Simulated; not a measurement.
# TlSi3: a trial structure relaxed, part 3 of 3

Where does TlSi3 go from the start given, Li3N type (P6/mmm, No. 191)?

DFT PBE, scalar-relativistic, plane waves, PAW.

## (4) Relaxing cell and atoms (candidate A)

File input.yaml:

```yaml
crystal:
  lattice:
    - [4.8824922766, 0.0, 0.0]
    - [-2.4412461383, 4.2283623453, 0.0]
    - [0.0, 0.0, 5.5854187062]
  atoms:
    - { symbol: Tl, position: [0.0, 0.0, 0.0] }
    - { symbol: Si, position: [0.0, 0.0, 0.5] }
    - { symbol: Si, position: [0.3333333333, 0.6666666667, 0.0] }
    - { symbol: Si, position: [0.6666666667, 0.3333333333, 0.0] }
basis:
  ecutwfc: 420
kpoints:
  mp_grid: { grid: [12, 12, 8] }
hamiltonian:
  xc: pbe
scf:
  occupations: { method: gaussian, width: 0.1 }
output:
  forces: true
  stress: true
  eigenvalues: true
relax:
  adjacent_minimum: "off"
  f_tol: 0.01
  max_steps: 80
  cell: { stress_tol: 0.05 }
```

Launch:

```bash
$ dft run input.yaml --threads 1 --pin off --max-ram 2560MiB --backend cpu --events-out ev --progress --plain --runs-dir out
```

What it wrote:

```text
Warning: RAYON_NUM_THREADS=1 ignored (pool sized by the plan → 1); use --threads N
Engine: dft, aarch64-unknown-linux-gnu
Pseudopotentials: kind: paw
Pseudopotential: Tl, paw, valence charge 13, recommended cutoff 420 eV (normal), Tl.paw
Pseudopotential: Si, paw, valence charge 4, recommended cutoff 420 eV (normal), Si.paw
Functional definition: PBE
  parameter kappa = 0.804
  parameter beta = 0.06672455060314922
  exchange = pbe_x(kappa = kappa, mu = beta*pi^2/3)
  correlation = pbe_c(beta = beta)
Crystal: 4 atoms, lattice volume = 115.311 Å³
Basis set: ecut = 420 eV, 2281 PW (Γ), exchange–correlation on 72×72×80 points (8 copies of the dense FFT grid, shifted against one another)
Bands: 17, of which v1, the nominal top of the filled ones, is band 13 counted from 1 (12 counted from 0)
Symmetry: 24 space group operations
Space group: P6/mmm (ITA 191), of the structure as read, at distance tolerance 4.9e-5 Å
k-points: 95 of 1152
Non-local potential: Tl, projectors of the file, l = 0: 2, l = 1: 2, l = 2: 2, l = 3: 1
Non-local potential: Si, projectors of the file, l = 0: 2, l = 1: 2, l = 2: 2
PAW form: soft (Blöchl's): semilocal exchange-correlation on the pseudo side does not see the compensation charge
PAW one-centre angular grid: Tl, 590 points (default); XC on 64 Gauss nodes
PAW one-centre angular grid: Si, 110 points (default); XC on 64 Gauss nodes
Initial density: superposition of atomic densities (neutral atoms: chi_scale 0, normalization atom), corrected by the library's trained network
Initial wavefunctions: pseudopotential atomic-orbital guess
Functional: x = pbe(κ = 0.804, μ = 0.2195149727645171), c = pbe(β = 0.06672455060314922)
SCF iter   1: F=—  HF=-13345.760232 eV  |F-HF|=—  |Δ(HF+E_count)|=         —  Δρ=3.07e-3  dr2=4.78e-2  ethr=1.77e-3  ⟨swp⟩=6.4  Hψ=9169  notcnv=0
preconditioner: auto → Kerker (q_TF=auto, 2.115 Å⁻¹)  [metal: Δε(μ)=0.010 eV  Ē_g=8.894 eV  σ=0.100 eV  W_gap=0.05  n_scr=20 (ndim 8)  ℏωp=17.3 eV  f_vac=0.000  D(μ)=2.86/eV (n_scr^D=20)]
SCF iter   2: F=—  HF=-13345.754807 eV  |F-HF|=—  |Δ(HF+E_count)|=   5.42e-3  Δρ=1.29e-3  dr2=7.04e-3  ethr=1.91e-4  ⟨swp⟩=1.0  Hψ=2375  notcnv=0  defer=1
SCF iter   3: F=—  HF=-13345.754144 eV  |F-HF|=—  |Δ(HF+E_count)|=   6.63e-4  Δρ=4.30e-4  dr2=6.40e-4  ethr=2.82e-5  ⟨swp⟩=1.1  Hψ=1618  notcnv=0  defer=1
SCF iter   4: F=—  HF=-13345.754147 eV  |F-HF|=—  |Δ(HF+E_count)|=   3.10e-6  Δρ=1.38e-4  dr2=8.42e-5  ethr=2.56e-6  ⟨swp⟩=2.2  Hψ=2159  notcnv=0  defer=1
SCF iter   5: F=—  HF=-13345.754170 eV  |F-HF|=—  |Δ(HF+E_count)|=   2.26e-5  Δρ=6.68e-5  dr2=9.13e-6  ethr=3.37e-7  ⟨swp⟩=2.4  Hψ=2232  notcnv=0  defer=1
SCF iter   6: F=—  HF=-13345.754173 eV  |F-HF|=—  |Δ(HF+E_count)|=   3.22e-6  Δρ=1.62e-5  dr2=4.25e-7  ethr=3.65e-8  ⟨swp⟩=2.7  Hψ=2824  notcnv=0  defer=1
SCF iter   7: F=-13345.754174 eV  HF=-13345.754173 eV  |F-HF|=2.96e-8  |Δ(HF+E_count)|=   3.94e-7  Δρ=3.81e-6  dr2=1.94e-8  ethr=4.00e-10  ⟨swp⟩=6.3  Hψ=7662  notcnv=0
SCF 1 converged in 7 iterations: F = -13345.754174 eV  dr2 = 1.94e-8
relax step   1: F+E_penalty+E_count = -13345.75417351 eV  Δ(F+E_penalty+E_count) = +0.000e0 eV  max|allowed force component| = 5.551e-17 eV/Å  Δτ_max = 0.0000 Å  P = +0.483 GPa  Ω = 115.311 Å³  (7 SCF iters, dr2 threshold 1.00e-7 eV, accepted)
Crystal: 4 atoms, lattice volume = 117.395 Å³
Basis set: ecut = 420 eV, 2305 PW (Γ), exchange–correlation on 72×72×80 points (8 copies of the dense FFT grid, shifted against one another)
Initial density: handed on by an earlier stage of this run
Initial wavefunctions: those handed on with the density
iter 1 solved again at ethr=9.27e-5 eV; its pass at ethr=3.10e-3 eV (dr2=2.32e-2 eV) is discarded
SCF iter   1: F=—  HF=-13345.793181 eV  |F-HF|=—  |Δ(HF+E_count)|=         —  Δρ=2.07e-3  dr2=2.34e-2  ethr=9.27e-5  ⟨swp⟩=1.0  Hψ=10815  notcnv=0
preconditioner: auto → Kerker (q_TF=auto, 2.108 Å⁻¹)  [metal: Δε(μ)=0.014 eV  Ē_g=8.775 eV  σ=0.100 eV  W_gap=0.08  n_scr=20 (ndim 8)  ℏωp=17.1 eV  f_vac=0.000  D(μ)=2.65/eV (n_scr^D=20)]
SCF iter   2: F=—  HF=-13345.789679 eV  |F-HF|=—  |Δ(HF+E_count)|=   3.50e-3  Δρ=8.03e-4  dr2=2.23e-3  ethr=9.27e-5  ⟨swp⟩=1.0  Hψ=1616  notcnv=0
SCF iter   3: F=—  HF=-13345.789298 eV  |F-HF|=—  |Δ(HF+E_count)|=   3.82e-4  Δρ=3.21e-4  dr2=1.79e-4  ethr=8.93e-6  ⟨swp⟩=1.1  Hψ=1650  notcnv=0
SCF iter   4: F=—  HF=-13345.789267 eV  |F-HF|=—  |Δ(HF+E_count)|=   3.06e-5  Δρ=4.28e-5  dr2=4.15e-6  ethr=7.18e-7  ⟨swp⟩=2.1  Hψ=2276  notcnv=0
SCF iter   5: F=—  HF=-13345.789267 eV  |F-HF|=—  |Δ(HF+E_count)|=   2.75e-7  Δρ=1.48e-5  dr2=1.21e-6  ethr=1.60e-9  ⟨swp⟩=7.0  Hψ=8767  notcnv=0
SCF iter   6: F=-13345.789267 eV  HF=-13345.789267 eV  |F-HF|=1.76e-9  |Δ(HF+E_count)|=   8.18e-8  Δρ=6.24e-6  dr2=1.26e-7  ethr=1.60e-9  ⟨swp⟩=4.0  Hψ=5585  notcnv=0
SCF 2 converged in 6 iterations: F = -13345.789267 eV  dr2 = 1.26e-7
relax step   2: F+E_penalty+E_count = -13345.78926714 eV  Δ(F+E_penalty+E_count) = -3.509e-2 eV  max|allowed force component| = 1.203e-16 eV/Å  Δτ_max = 0.0000 Å  P = -0.536 GPa  Ω = 117.395 Å³  energy of the carried Pulay correction = -3.249e-4 eV  (6 SCF iters, dr2 threshold 4.00e-7 eV, accepted)
Crystal: 4 atoms, lattice volume = 115.377 Å³
Basis set: ecut = 420 eV, 2245 PW (Γ), exchange–correlation on 72×72×80 points (8 copies of the dense FFT grid, shifted against one another)
iter 1 solved again at ethr=5.54e-6 eV; its pass at ethr=3.10e-3 eV (dr2=1.39e-3 eV) is discarded
SCF iter   1: F=—  HF=-13345.796152 eV  |F-HF|=—  |Δ(HF+E_count)|=         —  Δρ=6.91e-4  dr2=1.30e-3  ethr=5.54e-6  ⟨swp⟩=2.2  Hψ=11670  notcnv=0
preconditioner: auto → Kerker (q_TF=auto, 2.114 Å⁻¹)  [metal: Δε(μ)=0.006 eV  Ē_g=8.817 eV  σ=0.100 eV  W_gap=0.03  n_scr=20 (ndim 8)  ℏωp=17.3 eV  f_vac=0.000  D(μ)=2.55/eV (n_scr^D=20)]
SCF iter   2: F=—  HF=-13345.795923 eV  |F-HF|=—  |Δ(HF+E_count)|=   2.29e-4  Δρ=3.54e-4  dr2=1.91e-4  ethr=5.20e-6  ⟨swp⟩=1.0  Hψ=1618  notcnv=0
SCF iter   3: F=—  HF=-13345.795884 eV  |F-HF|=—  |Δ(HF+E_count)|=   3.89e-5  Δρ=1.08e-4  dr2=1.38e-5  ethr=7.65e-7  ⟨swp⟩=2.4  Hψ=2696  notcnv=0
SCF iter   4: F=—  HF=-13345.795882 eV  |F-HF|=—  |Δ(HF+E_count)|=   1.51e-6  Δρ=1.41e-5  dr2=6.04e-7  ethr=5.54e-8  ⟨swp⟩=2.8  Hψ=2756  notcnv=0
SCF iter   5: F=-13345.795882 eV  HF=-13345.795882 eV  |F-HF|=1.57e-8  |Δ(HF+E_count)|=   1.56e-7  Δρ=6.69e-6  dr2=1.57e-7  ethr=1.60e-9  ⟨swp⟩=5.1  Hψ=7419  notcnv=0
SCF 3 converged in 5 iterations: F = -13345.795882 eV  dr2 = 1.57e-7
relax step   3: F+E_penalty+E_count = -13345.79588234 eV  Δ(F+E_penalty+E_count) = -6.615e-3 eV  max|allowed force component| = 7.401e-17 eV/Å  Δτ_max = 0.0000 Å  P = -0.017 GPa  Ω = 115.377 Å³  energy of the carried Pulay correction = -2.272e-5 eV  (5 SCF iters, dr2 threshold 4.00e-7 eV, accepted)
Crystal: 4 atoms, lattice volume = 115.363 Å³
iter 1 solved again at ethr=8.04e-8 eV; its pass at ethr=3.10e-3 eV (dr2=2.01e-5 eV) is discarded
SCF iter   1: F=—  HF=-13345.795928 eV  |F-HF|=—  |Δ(HF+E_count)|=         —  Δρ=6.54e-5  dr2=2.22e-5  ethr=8.04e-8  ⟨swp⟩=2.0  Hψ=10520  notcnv=0
preconditioner: auto → Kerker (q_TF=auto, 2.114 Å⁻¹)  [metal: Δε(μ)=0.015 eV  Ē_g=8.828 eV  σ=0.100 eV  W_gap=0.08  n_scr=20 (ndim 8)  ℏωp=17.3 eV  f_vac=0.000  D(μ)=2.56/eV (n_scr^D=20)]
SCF iter   2: F=—  HF=-13345.795923 eV  |F-HF|=—  |Δ(HF+E_count)|=   4.06e-6  Δρ=2.56e-5  dr2=2.12e-6  ethr=8.04e-8  ⟨swp⟩=1.0  Hψ=1618  notcnv=0
SCF iter   3: F=—  HF=-13345.795917 eV  |F-HF|=—  |Δ(HF+E_count)|=   6.19e-6  Δρ=1.09e-5  dr2=3.17e-7  ethr=8.48e-9  ⟨swp⟩=1.1  Hψ=1620  notcnv=0
SCF iter   4: F=—  HF=-13345.795917 eV  |F-HF|=—  |Δ(HF+E_count)|=   5.39e-8  Δρ=3.45e-6  dr2=4.31e-8  ethr=1.27e-9  ⟨swp⟩=2.2  Hψ=2489  notcnv=0
SCF iter   5: F=—  HF=-13345.795917 eV  |F-HF|=—  |Δ(HF+E_count)|=   1.54e-9  Δρ=1.45e-6  dr2=1.15e-8  ethr=2.54e-11  ⟨swp⟩=5.0  Hψ=6110  notcnv=0
SCF iter   6: F=-13345.795917 eV  HF=-13345.795917 eV  |F-HF|=2.37e-9  |Δ(HF+E_count)|=  7.28e-12  Δρ=7.71e-7  dr2=3.01e-9  ethr=2.54e-11  ⟨swp⟩=4.0  Hψ=5012  notcnv=0
SCF 4 converged in 6 iterations: F = -13345.795917 eV  dr2 = 3.01e-9
relax step   4: F+E_penalty+E_count = -13345.79591721 eV  Δ(F+E_penalty+E_count) = -3.488e-5 eV  max|allowed force component| = 3.469e-17 eV/Å  Δτ_max = 0.0000 Å  P = -0.005 GPa  Ω = 115.363 Å³  energy of the carried Pulay correction = -2.026e-5 eV  (6 SCF iters, dr2 threshold 6.35e-9 eV, accepted)
Initial wavefunctions: pseudopotential atomic-orbital guess (no wavefunctions were taken with the density)
iter 1 solved again at ethr=2.81e-7 eV; its pass at ethr=3.10e-3 eV (dr2=7.04e-5 eV) is discarded
SCF iter   1: F=—  HF=-13345.796041 eV  |F-HF|=—  |Δ(HF+E_count)|=         —  Δρ=3.23e-5  dr2=1.41e-7  ethr=2.81e-7  ⟨swp⟩=3.0  Hψ=13896  notcnv=0
preconditioner: auto → Kerker (q_TF=auto, 2.114 Å⁻¹)  [metal: Δε(μ)=0.014 eV  Ē_g=8.828 eV  σ=0.100 eV  W_gap=0.08  n_scr=20 (ndim 8)  ℏωp=17.3 eV  f_vac=0.000  D(μ)=2.56/eV (n_scr^D=20)]
SCF iter   2: F=—  HF=-13345.796041 eV  |F-HF|=—  |Δ(HF+E_count)|=   2.91e-7  Δρ=1.71e-5  dr2=3.94e-8  ethr=5.64e-10  ⟨swp⟩=2.0  Hψ=2814  notcnv=0
SCF iter   3: F=—  HF=-13345.796042 eV  |F-HF|=—  |Δ(HF+E_count)|=   6.30e-7  Δρ=6.26e-7  dr2=4.96e-10  ethr=1.58e-10  ⟨swp⟩=2.0  Hψ=2816  notcnv=0
SCF iter   4: F=—  HF=-13345.796042 eV  |F-HF|=—  |Δ(HF+E_count)|=  2.02e-10  Δρ=2.72e-7  dr2=8.64e-11  ethr=1.00e-12  ⟨swp⟩=6.1  Hψ=7737  notcnv=0
SCF iter   5: F=-13345.796042 eV  HF=-13345.796042 eV  |F-HF|=7.28e-12  |Δ(HF+E_count)|=  7.46e-11  Δρ=7.76e-8  dr2=2.24e-11  ethr=1.00e-12  ⟨swp⟩=4.0  Hψ=5513  notcnv=0
SCF 5 converged in 5 iterations: F = -13345.796042 eV  dr2 = 2.24e-11
relax step   5: F+E_penalty+E_count = -13345.79604151 eV  Δ(F+E_penalty+E_count) = -1.243e-4 eV  max|allowed force component| = 2.544e-17 eV/Å  Δτ_max = 0.0000 Å  P = -0.004 GPa  Ω = 115.363 Å³  stress off target by 8.78e-3 GPa  SCF on the basis re-selected at this cell (its energy is not comparable with the rows above)  (5 SCF iters)
basis re-selected at this cell: Δ(F+E_penalty+E_count) = -1.243e-4 eV, ΔP = +0.001 GPa vs the last step (what re-selecting the basis moved, of the pressure what is left beyond the Pulay correction that the steps carried, after the strain that the cell walked since its last selection, with what the two solves' SCF thresholds leave and, on support functions, any second-order correction that the steps lacked; it is no measure of the basis error at this ecutwfc). This SCF's stress stands 8.78e-3 GPa from its target on what of the cell is left free (relax.cell.stress_tol is 5.00e-2 GPa) and its largest allowed force component is 2.54e-17 eV/Å (relax.f_tol is 1.00e-2 eV/Å): within both
SCF converged after 5 iterations
Free energy (F): -13345.796042 eV
Harris-Foulkes:  -13345.796042 eV  (|F-HF|=7.28e-12)
Internal energy: -13345.783266 eV  (E = F + TS)
E sigma→0 (E₀):  -13345.789654 eV
Entropy (-TS):   -0.012776 eV (-3.194 meV/atom)
Fermi energy:    5.067598 eV
--- Per-component energies (eV) ---
  E_band       = -58.594940
  E_kinetic    = 443.708334
  E_local      = -1595.814035  (includes V_loc(G=0)·N_el)
  E_nonlocal   = 395.351638
  E_hartree    = 626.606422
  E_xc         = -390.335009
  E_vxc        = -274.302058  (∫ρ·V_xc dr)
  E_paw        = -11701.671936  (= ΣΔE_a)
  E_vpaw       = -280.751583  (= ΣTr[D̂ρ^β])
  E_aug_tail   = 0.000058  (compensation charges beyond the density's cutoff)
  E_ewald      = -1123.628738
  E_smearing   = -0.012776  (= −TS)
  E_closure    = -0.000000  (closes the sum)
  Σ components = -13345.796042   (vs F -13345.796042, Δ=0.00e0)
--- Forces (eV/Å), atoms counted from 1 ---
  atom   1  Tl     0.00000000    -0.00000000     0.00000000
  atom   2  Si    -0.00000000     0.00000000     0.00000000
  atom   3  Si     0.00000000    -0.00000000     0.00000000
  atom   4  Si     0.00000000     0.00000000     0.00000000
  max |Σ_I F_I| component: 3.70e-17 eV/Å
--- Stress (GPa, compression-positive) ---
       -0.001040       0.000000       0.000000
        0.000000      -0.001040       0.000000
        0.000000       0.000000      -0.008780
  P = ⅓ Tr σ = -0.0036 GPa (-0.036 kbar)
--- Band table (eV; the first three rows and the last of 95) ---
  k-point 0: bands = ["-7.1150", "-6.7680", "-6.7680", "-6.5752", "-6.5752", "-5.8597", "-0.8864", "1.1127", "1.4452", "3.0252", "3.2586", "3.2586", "3.4665", "3.4665", "5.8972", "6.7534", "6.7534"]
  k-point 1: bands = ["-7.1071", "-6.7679", "-6.7679", "-6.5763", "-6.5763", "-5.8117", "-1.2024", "1.1190", "1.5196", "3.3141", "3.3141", "3.3493", "3.4751", "3.4751", "5.8363", "6.6032", "6.6032"]
  k-point 2: bands = ["-7.0887", "-6.7677", "-6.7677", "-6.5789", "-6.5789", "-5.6811", "-1.8272", "1.1344", "1.6427", "3.4637", "3.4637", "3.4961", "3.4961", "3.8715", "6.0514", "6.2479", "6.2479"]
  k-point 94: bands = ["-6.8823", "-6.7674", "-6.7674", "-6.5999", "-6.5999", "-3.0032", "-2.6478", "-2.6478", "-2.1922", "3.4208", "3.4208", "4.8879", "5.7343", "5.7343", "7.1071", "7.1071", "8.7954"]
--- Relaxed structure (4 steps of the walk, 4 accepted, 1 SCFs on fresh bases) ---
  F+E_penalty+E_count = -13345.79604151 eV   max|allowed force component| = 2.544e-17 eV/Å   (the final SCF, on the basis selected at the relaxed cell)
  cell:  # Å, volume = 115.3628 Å³
    - [4.963296806596612, 0.0, 0.0]
    - [-2.481648403298306, 4.298341121034846, 0.0]
    - [0.0, 0.0, 5.407475018416533]
  atoms:
    - { symbol: Tl, position: [4.298268906692135e-35, -3.997302042427111e-35, 0.0] }
    - { symbol: Si, position: [7.126733106201131e-35, -7.235472539704865e-36, 0.49999999999999994] }
    - { symbol: Si, position: [0.33333333333333326, 0.6666666666666666, 0.0] }
    - { symbol: Si, position: [0.6666666666666666, 0.33333333333333326, 0.0] }
```

Run time: 55 s. Hardware: 1 thread of Arm Neoverse V2, shared host; peak memory 0.47 GiB.

Step by step:

```csv
step,E - E(step 1) (eV/cell),largest force component (eV/Å),pressure (GPa),volume (Å³)
1,0.0000,0.0000,0.48,115.31
2,-0.0351,0.0000,-0.54,117.39
3,-0.0417,0.0000,-0.02,115.38
4,-0.0417,0.0000,0.00,115.36
5,-0.0419,0.0000,0.00,115.36
```

Step 1 is the start. Step 5 repeats the geometry before it on a plane-wave basis chosen anew for that cell, so its energy need not be comparable with the rows above.

|  | before | after | change |
| --- | --- | --- | --- |
| a (Å) | 4.882 | 4.963 | +1.7 % |
| b (Å) | 4.882 | 4.963 | +1.7 % |
| c (Å) | 5.585 | 5.407 | -3.2 % |
| volume (Å³/atom) | 28.83 | 28.84 | 0.0 % |
| shortest distance (Å) | 2.793 | 2.704 | -3.2 % |
| space group (0.01 Å) | P6/mmm | P6/mmm | same |

Forces and stress were held to the start's 24 operations: a distortion of lower symmetry was not tested.

## (5) Second relaxation, mesh chosen anew (candidate A)

Changes to input.yaml since step 4:

```diff
@@ -2,5 +2,5 @@
   lattice:
-    - [4.8824922766, 0.0, 0.0]
-    - [-2.4412461383, 4.2283623453, 0.0]
-    - [0.0, 0.0, 5.5854187062]
+    - [4.9632968066, 0.0, 0.0]
+    - [-2.4816484033, 4.298341121, 0.0]
+    - [0.0, 0.0, 5.4074750184]
   atoms:
@@ -13,3 +13,3 @@
 kpoints:
-  mp_grid: { grid: [12, 12, 8] }
+  mp_grid: { grid: [12, 12, 10] }
 hamiltonian:
```

Launch:

```bash
$ dft run input.yaml --threads 1 --pin off --max-ram 2560MiB --backend cpu --events-out ev --progress --plain --runs-dir out
```

What it wrote (excerpt; [...] marks lines left out):

```text
Warning: RAYON_NUM_THREADS=1 ignored (pool sized by the plan → 1); use --threads N
[...]
[... 4 set-up lines as earlier in the session ...]
[...]
Crystal: 4 atoms, lattice volume = 115.363 Å³
[...]
  cell:  # Å, volume = 115.2930 Å³
    - [4.96523923038704, 0.0, 0.0]
    - [-2.48261961519352, 4.300023309382271, -7.915758816764271e-20]
    - [0.0, -9.958322722228689e-20, 5.399976966262582]
  atoms:
    - { symbol: Tl, position: [-3.035857930326075e-36, -6.475918370311545e-36, 0.0] }
    - { symbol: Si, position: [-8.275480229788904e-36, -1.2037062152420224e-35, 0.49999999999999994] }
    - { symbol: Si, position: [0.33333333333333326, 0.6666666666666666, -4.2129717533470784e-35] }
    - { symbol: Si, position: [0.6666666666666667, 0.33333333333333326, 3.987276837989199e-35] }
```

Run time: 37 s. Hardware: 1 thread of Arm Neoverse V2, shared host; peak memory 0.49 GiB.

The steps of the relaxation:

| step | energy from step 1 (eV/cell) | largest force component (eV/Å) | pressure (GPa) | volume (Å³) |
| --- | --- | --- | --- | --- |
| 1 | 0.0000 | 0.0000 | -0.02 | 115.36 |
| 2 | -0.0001 | 0.0000 | -0.01 | 115.29 |
| 3 | -0.0001 | 0.0000 | -0.01 | 115.29 |

Step 1 is the start. Step 3 repeats the geometry before it on a plane-wave basis chosen anew for that cell, so its energy need not be comparable with the rows above.

|  | before | after | change |
| --- | --- | --- | --- |
| a (Å) | 4.963 | 4.965 | 0.0 % |
| b (Å) | 4.963 | 4.965 | 0.0 % |
| c (Å) | 5.407 | 5.400 | -0.1 % |
| volume (Å³/atom) | 28.84 | 28.82 | -0.1 % |
| shortest distance (Å) | 2.704 | 2.700 | -0.1 % |
| space group (0.01 Å) | P6/mmm | P6/mmm | same |

The run keeps the 24 symmetry operations of the start, so it could not have lowered the symmetry.

## (6) What came out

What follows sums up all 3 parts.

Formation energies count from the elements, computed with the same settings in runs not shown here.

Rows marked E are candidates relaxed earlier by the same steps.

```
candidate                                   start  space group at the end  atoms  volume (Å³/atom)  energy above the lowest (meV/atom)  gap on the mesh (eV)  formation energy (eV/atom)
       E1  Ni3Sn (D0_19) type (P6_3/mmc, No. 194)                P6_3/mmc      8             22.08                                 0.0                  0.00                      +0.472
        A             Li3N type (P6/mmm, No. 191)                  P6/mmm      4             28.82                               974.7                  0.00                      +1.446
```

**Reading.** E1 (P6_3/mmc) is lowest, 975 meV/atom under A. Other structures, not tried here, may lie lower. The lowest formation energy here, +0.47 eV/atom, is positive, so the elements lie lower than the structures tried; another structure of the compound can lie lower. The runs treat Tl without spin-orbit coupling.
